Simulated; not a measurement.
# Cu32ClO15: the cost of one run

Program: an electronic-structure code. Level of theory: DFT, PBE, plane-wave PAW, default files, scalar-relativistic, as far as a step names no other. These are calculated values, not measurements.

The COD entry's cell or inner coordinates are ideal or old and differ from later refinements, so a difference from it is no clean test against experiment.

## 1. The structure to begin with

Symmetry: P-43m, No. 215, cubic system. The conventional cell has a = 8.520 Å, b = 8.520 Å, c = 8.520 Å, α = 90.00°, β = 90.00°, γ = 90.00°. Cu (site symmetry 3m) is surrounded by 1 Cl at 1.84 Å and 1 O at 1.84 Å. Cu (site symmetry m) has 2 O at 1.84 Å as nearest neighbours. Around Cu (site symmetry 3m) lie 2 O at 1.84 Å. Around Cl (site symmetry -43m) lie 4 Cu at 1.84 Å. O (site symmetry -42m) is surrounded by 4 Cu at 1.84 Å. O (site symmetry -43m) is surrounded by 4 Cu at 1.84 Å. Only part of the 10 independent sites is listed.

Structure file:

```
Cu Cl O
1.0
     8.52000    0.00000    0.00000
     0.00000    8.52000    0.00000
     0.00000    0.00000    8.52000
Cu Cl O
32 1 15
Direct
  0.12500 0.12500 0.12500
  0.12500 0.12500 0.62500
  0.12500 0.62500 0.12500
  0.12500 0.62500 0.62500
  0.62500 0.12500 0.12500
  0.62500 0.12500 0.62500
  0.62500 0.62500 0.12500
  0.62500 0.62500 0.62500
  0.12500 0.37500 0.37500
  0.12500 0.37500 0.87500
  0.12500 0.87500 0.37500
  0.12500 0.87500 0.87500
  0.62500 0.37500 0.37500
  0.62500 0.37500 0.87500
  0.62500 0.87500 0.37500
  0.62500 0.87500 0.87500
  0.37500 0.37500 0.12500
  0.37500 0.37500 0.62500
  0.37500 0.87500 0.12500
  0.37500 0.87500 0.62500
  0.87500 0.37500 0.12500
  0.87500 0.37500 0.62500
  0.87500 0.87500 0.12500
  0.87500 0.87500 0.62500
  0.37500 0.12500 0.37500
  0.37500 0.12500 0.87500
  0.37500 0.62500 0.37500
  0.37500 0.62500 0.87500
  0.87500 0.12500 0.37500
  0.87500 0.12500 0.87500
  0.87500 0.62500 0.37500
  0.87500 0.62500 0.87500
  0.00000 0.00000 0.00000
  0.00000 0.00000 0.50000
  0.00000 0.50000 0.00000
  0.00000 0.50000 0.50000
  0.50000 0.00000 0.00000
  0.50000 0.00000 0.50000
  0.50000 0.50000 0.00000
  0.50000 0.50000 0.50000
  0.25000 0.25000 0.25000
  0.25000 0.25000 0.75000
  0.25000 0.75000 0.25000
  0.25000 0.75000 0.75000
  0.75000 0.25000 0.25000
  0.75000 0.25000 0.75000
  0.75000 0.75000 0.25000
  0.75000 0.75000 0.75000
```

Atom 33 of the input is the impurity.

## 2. First run, atoms as given

input.yaml reads:

```yaml
crystal:
  lattice:
    - [8.52, 0.0, 0.0]
    - [0.0, 8.52, 0.0]
    - [0.0, 0.0, 8.52]
  atoms:
    - { symbol: Cu, position: [0.125, 0.125, 0.125] }
    - { symbol: Cu, position: [0.125, 0.125, 0.625] }
    - { symbol: Cu, position: [0.125, 0.625, 0.125] }
    - { symbol: Cu, position: [0.125, 0.625, 0.625] }
    - { symbol: Cu, position: [0.625, 0.125, 0.125] }
    - { symbol: Cu, position: [0.625, 0.125, 0.625] }
    - { symbol: Cu, position: [0.625, 0.625, 0.125] }
    - { symbol: Cu, position: [0.625, 0.625, 0.625] }
    - { symbol: Cu, position: [0.125, 0.375, 0.375] }
    - { symbol: Cu, position: [0.125, 0.375, 0.875] }
    - { symbol: Cu, position: [0.125, 0.875, 0.375] }
    - { symbol: Cu, position: [0.125, 0.875, 0.875] }
    - { symbol: Cu, position: [0.625, 0.375, 0.375] }
    - { symbol: Cu, position: [0.625, 0.375, 0.875] }
    - { symbol: Cu, position: [0.625, 0.875, 0.375] }
    - { symbol: Cu, position: [0.625, 0.875, 0.875] }
    - { symbol: Cu, position: [0.375, 0.375, 0.125] }
    - { symbol: Cu, position: [0.375, 0.375, 0.625] }
    - { symbol: Cu, position: [0.375, 0.875, 0.125] }
    - { symbol: Cu, position: [0.375, 0.875, 0.625] }
    - { symbol: Cu, position: [0.875, 0.375, 0.125] }
    - { symbol: Cu, position: [0.875, 0.375, 0.625] }
    - { symbol: Cu, position: [0.875, 0.875, 0.125] }
    - { symbol: Cu, position: [0.875, 0.875, 0.625] }
    - { symbol: Cu, position: [0.375, 0.125, 0.375] }
    - { symbol: Cu, position: [0.375, 0.125, 0.875] }
    - { symbol: Cu, position: [0.375, 0.625, 0.375] }
    - { symbol: Cu, position: [0.375, 0.625, 0.875] }
    - { symbol: Cu, position: [0.875, 0.125, 0.375] }
    - { symbol: Cu, position: [0.875, 0.125, 0.875] }
    - { symbol: Cu, position: [0.875, 0.625, 0.375] }
    - { symbol: Cu, position: [0.875, 0.625, 0.875] }
    - { symbol: Cl, position: [0.0, 0.0, 0.0] }
    - { symbol: O, position: [0.0, 0.0, 0.5] }
    - { symbol: O, position: [0.0, 0.5, 0.0] }
    - { symbol: O, position: [0.0, 0.5, 0.5] }
    - { symbol: O, position: [0.5, 0.0, 0.0] }
    - { symbol: O, position: [0.5, 0.0, 0.5] }
    - { symbol: O, position: [0.5, 0.5, 0.0] }
    - { symbol: O, position: [0.5, 0.5, 0.5] }
    - { symbol: O, position: [0.25, 0.25, 0.25] }
    - { symbol: O, position: [0.25, 0.25, 0.75] }
    - { symbol: O, position: [0.25, 0.75, 0.25] }
    - { symbol: O, position: [0.25, 0.75, 0.75] }
    - { symbol: O, position: [0.75, 0.25, 0.25] }
    - { symbol: O, position: [0.75, 0.25, 0.75] }
    - { symbol: O, position: [0.75, 0.75, 0.25] }
    - { symbol: O, position: [0.75, 0.75, 0.75] }
total_charge: 1
kpoints:
  mp_grid: { grid: [2, 2, 2] }
scf:
  occupations: { method: fermi_dirac, width: 0.01 }
hamiltonian:
  xc: pbe
  pseudopotentials: { kind: paw }
output:
  forces: true
  stress: true
  populations: true
  efg:
    quadrupole_moments_barn: { Cu: -0.22, Cl: -0.08112, O: -0.02558 }
    contact_densities: true
```

Launch:

```
> dft run input.yaml --threads 4 --pin off --max-ram 8192MiB --backend cpu --events-out ev --progress --plain --runs-dir out
```

What time and memory should one allow on 4 threads of Intel Xeon Platinum 8259CL at 2.50GHz (Skylake/Cascade Lake), shared host?

About 47 s, with a peak of 4.3 GiB.
